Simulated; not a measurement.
# CaF2: the cost of one run

Method: DFT PBE, scalar-relativistic, plane waves, PAW.

## 1. The starting structure

It takes space group P6_3/mmc (No. 194, hexagonal). The conventional cell has a = 4.455 Å, b = 4.455 Å, c = 6.217 Å, α = 90.00°, β = 90.00°, γ = 120.00°. Around Ba (site symmetry -6m2) lie 11 F at 2.57 to 3.11 Å. F (site symmetry -3m) has 6 Ba at 3.01 Å and 6 F at 3.01 Å as nearest neighbours. F (site symmetry -6m2) has 3 Ba at 2.57 Å as nearest neighbours.

As a file:

```
Ba F
1.0
     4.45539    0.00000    0.00000
    -2.22770    3.85848    0.00000
     0.00000    0.00000    6.21667
Ba F
2 4
Direct
  0.33333 0.66667 0.25000
  0.66667 0.33333 0.75000
  0.00000 0.00000 0.50000
  0.00000 0.00000 0.00000
  0.66667 0.33333 0.25000
  0.33333 0.66667 0.75000
```

The structure comes from the Materials Project (structure only).

## 2. Substitution of an element, cell strained: Ba → Ca, first probe

What differs from the listed cell: Ca takes all sites of Ba, and lengths are scaled by 0.929 as a first guess of the size; strain xx, yy, zz, yz, xz, xy = +4.2, +4.2, +4.2, +0.0, +0.0, +0.0 %.

File input.yaml:

```yaml
crystal:
  lattice:
    - [4.3112436067, 0.0, 0.0]
    - [-2.1556218034, 3.7336464854, 0.0]
    - [0.0, 0.0, 6.0155398269]
  atoms:
    - { symbol: Ca, position: [0.33333333, 0.66666667, 0.25] }
    - { symbol: Ca, position: [0.66666667, 0.33333333, 0.75] }
    - { symbol: F, position: [0.0, 0.0, 0.5] }
    - { symbol: F, position: [0.0, 0.0, 0.0] }
    - { symbol: F, position: [0.66666667, 0.33333333, 0.25] }
    - { symbol: F, position: [0.33333333, 0.66666667, 0.75] }
basis:
  ecutwfc: 420
kpoints:
  mp_grid: { grid: [6, 6, 4] }
hamiltonian:
  xc: pbe
scf:
  occupations: { method: gaussian, width: 0.1 }
output:
  forces: true
  stress: true
  eigenvalues: true
```

What time and memory should one allow on 1 thread of an Arm CPU, shared host?

About 3.6 s, with a peak of 0.34 GiB.
